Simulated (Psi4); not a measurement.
**ZnHBr (SMILES [ZnH][Br]): BHLYP/def2-TZVP**

What is the vertical ionisation energy of ZnHBr at BHLYP/def2-TZVP? 

The calculation is run with Psi4 1.11.

10 further runs of the same task are left out: 7 that didn't finish, 3 set aside as unsound or not needed.

### 1 The molecule

The species is ZnHBr (3 atoms), meant as a singlet with charge 0. SMILES: `[ZnH][Br]`. The shape is that of a PBE0-D4/def2-TZVP optimisation.

Bond lengths: Zn1–Br2 2.242 Å, Zn1–H3 1.524 Å. Angles: Br2–Zn1–H3 180.0°.

### 2 Energy and gradient at BHLYP/def2-TZVP

Input file brhzn.py:

```python
import psi4

psi4.set_memory('1600 MB')
psi4.set_num_threads(1)
psi4.core.set_output_file('brhzn.out', False)

molecule = psi4.geometry("""
Zn    -0.193800    -0.111300    -0.118200
Br     1.589400     0.729900     0.948500
H     -1.406500    -0.683300    -0.843500
symmetry c1
""")

psi4.set_options({
    'basis': 'def2-TZVP',
    'puream': True,
    'e_convergence': 1e-09,
    'd_convergence': 1e-08,
    'scf_type': 'pk',
    'dft_radial_points': 99,
    'dft_spherical_points': 590,
})

result = psi4.gradient("bhhlyp", molecule=molecule)
print('gradient / Eh bohr^-1')
print(result.np.round(6))
```

Launch:

```
$ python brhzn.py
```

brhzn.out:

```text
[...]
  Running in c1 symmetry.
[...]
  Nuclear repulsion =  263.194240811802160
[...]
  Multiplicity = 1
[...]
  Nalpha       = 33
  Nbeta        = 33
[...]
    Number of basis functions: 102
[...]
   @RKS iter   1: -4351.56490541557014   -2.24540e+00   4.07957e-02 ADIIS/DIIS
[...]
   @RKS iter  12: -4354.14998147989172   -2.72848e-12   8.66871e-09 DIIS
[...]
    Orbital Energies [Eh]
    ---------------------
    Doubly Occupied:
       1A   -485.577828     2A   -349.629353     3A    -63.497263
       4A    -57.137098     5A    -57.136022     6A    -57.136022
       7A    -43.087842     8A    -37.909841     9A    -37.909841
      10A    -37.906946    11A     -9.114995    12A     -6.858831
      13A     -6.854730    14A     -6.854730    15A     -5.195359
      16A     -3.515974    17A     -3.515974    18A     -3.513117
      19A     -2.833203    20A     -2.831672    21A     -2.831672
      22A     -2.827954    23A     -2.827954    24A     -0.853224
      25A     -0.667967    26A     -0.667652    27A     -0.667652
      28A     -0.665856    29A     -0.665856    30A     -0.426130
      31A     -0.373401    32A     -0.346933    33A     -0.346933
[...]
  @RKS Final Energy: -4354.14998147989172
   => Energetics <=
    Nuclear Repulsion Energy =            263.1942408118021604
    One-Electron Energy =               -6591.6276311062938476
    Two-Electron Energy =                2057.3830975578139260
    DFT Exchange-Correlation Energy =     -83.0996887432140454
    Empirical Dispersion Energy =           0.0000000000000000
    VV10 Nonlocal Energy =                  0.0000000000000000
    Total Energy =                      -4354.1499814798917214
[...]
 Multipole Moments:
 ------------------------------------------------------------------------------------
     Multipole            Electronic (a.u.)      Nuclear  (a.u.)        Total (a.u.)
 ------------------------------------------------------------------------------------
 L = 1.  Multiply by 2.5417464519 to convert [e a0] to [Debye]
 Dipole X            :         -0.0001048            0.0000684           -0.0000364
 Dipole Y            :         -0.0001546            0.0001010           -0.0000536
 Dipole Z            :          6.0118797           -6.6630711           -0.6511914
 Magnitude           :                                                    0.6511914
[...]
  -Total Gradient:
     Atom            X                  Y                   Z
    ------   -----------------  -----------------  -----------------
       1       -0.000001410836    -0.000002080821     0.002158441649
       2        0.000000584236     0.000000861680    -0.002918318952
       3        0.000000826363     0.000001218789     0.000754000999
[...]
```

Standard output:

```text
gradient / Eh bohr^-1
[[-1.000e-06 -2.000e-06  2.158e-03]
 [ 1.000e-06  1.000e-06 -2.918e-03]
 [ 1.000e-06  1.000e-06  7.540e-04]]
```

Run time: 13 s. Hardware: 1 thread of Intel Xeon 6975P-C (Granite Rapids), shared host; peak memory 0.64 GiB.

### 3 The doublet cation: a single-point energy at UBHLYP/def2-TZVP

Input file calc.inp:

```
memory 1600 mb

molecule {
  1 2
  Zn    -0.193800    -0.111300    -0.118200
  Br     1.589400     0.729900     0.948500
  H     -1.406500    -0.683300    -0.843500
  units angstrom
  symmetry c1
}

set reference uks
set puream true
set e_convergence 1e-09
set d_convergence 1e-08
set scf_type pk
set dft_radial_points 99
set dft_spherical_points 590
set maxiter 200

e_tot, wfn = energy('bhhlyp/def2-TZVP', return_wfn=True)
print_variables()
```

Launch:

```
$ psi4 -n 1 calc.inp calc.out
```

calc.out:

```text
[...]
  Running in c1 symmetry.
[...]
  Nuclear repulsion =  263.194240811802160
[...]
  Multiplicity = 2
[...]
  Nalpha       = 33
  Nbeta        = 32
[...]
    Number of basis functions: 102
[...]
   @UKS iter   1: -4351.21539547198881   -1.89589e+00   4.04820e-02 ADIIS/DIIS
[...]
   @UKS iter  14: -4353.75395777666108   -7.27596e-12   3.33077e-09 DIIS
[...]
   @S^2 Observed:                7.538188398E-01
[...]
    Orbital Energies [Eh]
    ---------------------
    Alpha Occupied:
       1A   -485.930438     2A   -349.853719     3A    -63.847568
       4A    -57.492516     5A    -57.485583     6A    -57.484554
       7A    -43.312101     8A    -38.134219     9A    -38.133401
      10A    -38.131559    11A     -9.466238    12A     -7.221319
      13A     -7.202686    14A     -7.198679    15A     -5.420002
      16A     -3.740412    17A     -3.738901    18A     -3.738770
      19A     -3.190610    20A     -3.187337    21A     -3.183685
      22A     -3.171014    23A     -3.170981    24A     -1.199886
      25A     -0.899005    26A     -0.892956    27A     -0.890759
      28A     -0.890378    29A     -0.890359    30A     -0.708749
      31A     -0.707512    32A     -0.656391    33A     -0.576380
[...]
  @UKS Final Energy: -4353.75395777666108
   => Energetics <=
    Nuclear Repulsion Energy =            263.1942408118021604
    One-Electron Energy =               -6572.7031901330392429
    Two-Electron Energy =                2038.7001144992232184
    DFT Exchange-Correlation Energy =     -82.9451229546464788
    Empirical Dispersion Energy =           0.0000000000000000
    VV10 Nonlocal Energy =                  0.0000000000000000
    Total Energy =                      -4353.7539577766601724
[...]
 Multipole Moments:
 ------------------------------------------------------------------------------------
     Multipole            Electronic (a.u.)      Nuclear  (a.u.)        Total (a.u.)
 ------------------------------------------------------------------------------------
 L = 1.  Multiply by 2.5417464519 to convert [e a0] to [Debye]
 Dipole X            :         -0.0001053            0.0000684           -0.0000368
 Dipole Y            :         -0.0001485            0.0001010           -0.0000475
 Dipole Z            :          6.8488457           -6.6630711            0.1857746
 Magnitude           :                                                    0.1857746
[...]
```

Run time: 9.9 s. Hardware: 1 thread of Intel Xeon 6975P-C (Granite Rapids), shared host; peak memory 0.64 GiB.

### 4 Results

At BHLYP/def2-TZVP:

| quantity | value |
| --- | --- |
| singlet ZnHBr: total energy | -4354.14998 Eh |
| singlet ZnHBr: dipole moment | 1.66 D |
| singlet ZnHBr: HOMO energy | -9.44 eV |
| singlet ZnHBr: LUMO energy | -0.07 eV |
| singlet ZnHBr: HOMO–LUMO gap | 9.37 eV |
| singlet ZnHBr: largest force on an atom | 0.150 eV/Å |
| doublet cation: total energy | -4353.75396 Eh |
| doublet cation: HOMO energy (highest over α and β) | -15.68 eV |
| doublet cation: LUMO energy (lowest over α and β) | -12.20 eV |
| doublet cation: ⟨S²⟩ | 0.754 |
| vertical ionisation energy (to the doublet cation) | 10.776 eV |

In words: The vertical ionisation energy comes to 10.78 eV (249 kcal/mol). −ε(HOMO) before ionisation, 9.44 eV, is 1.34 eV below this ionisation energy.
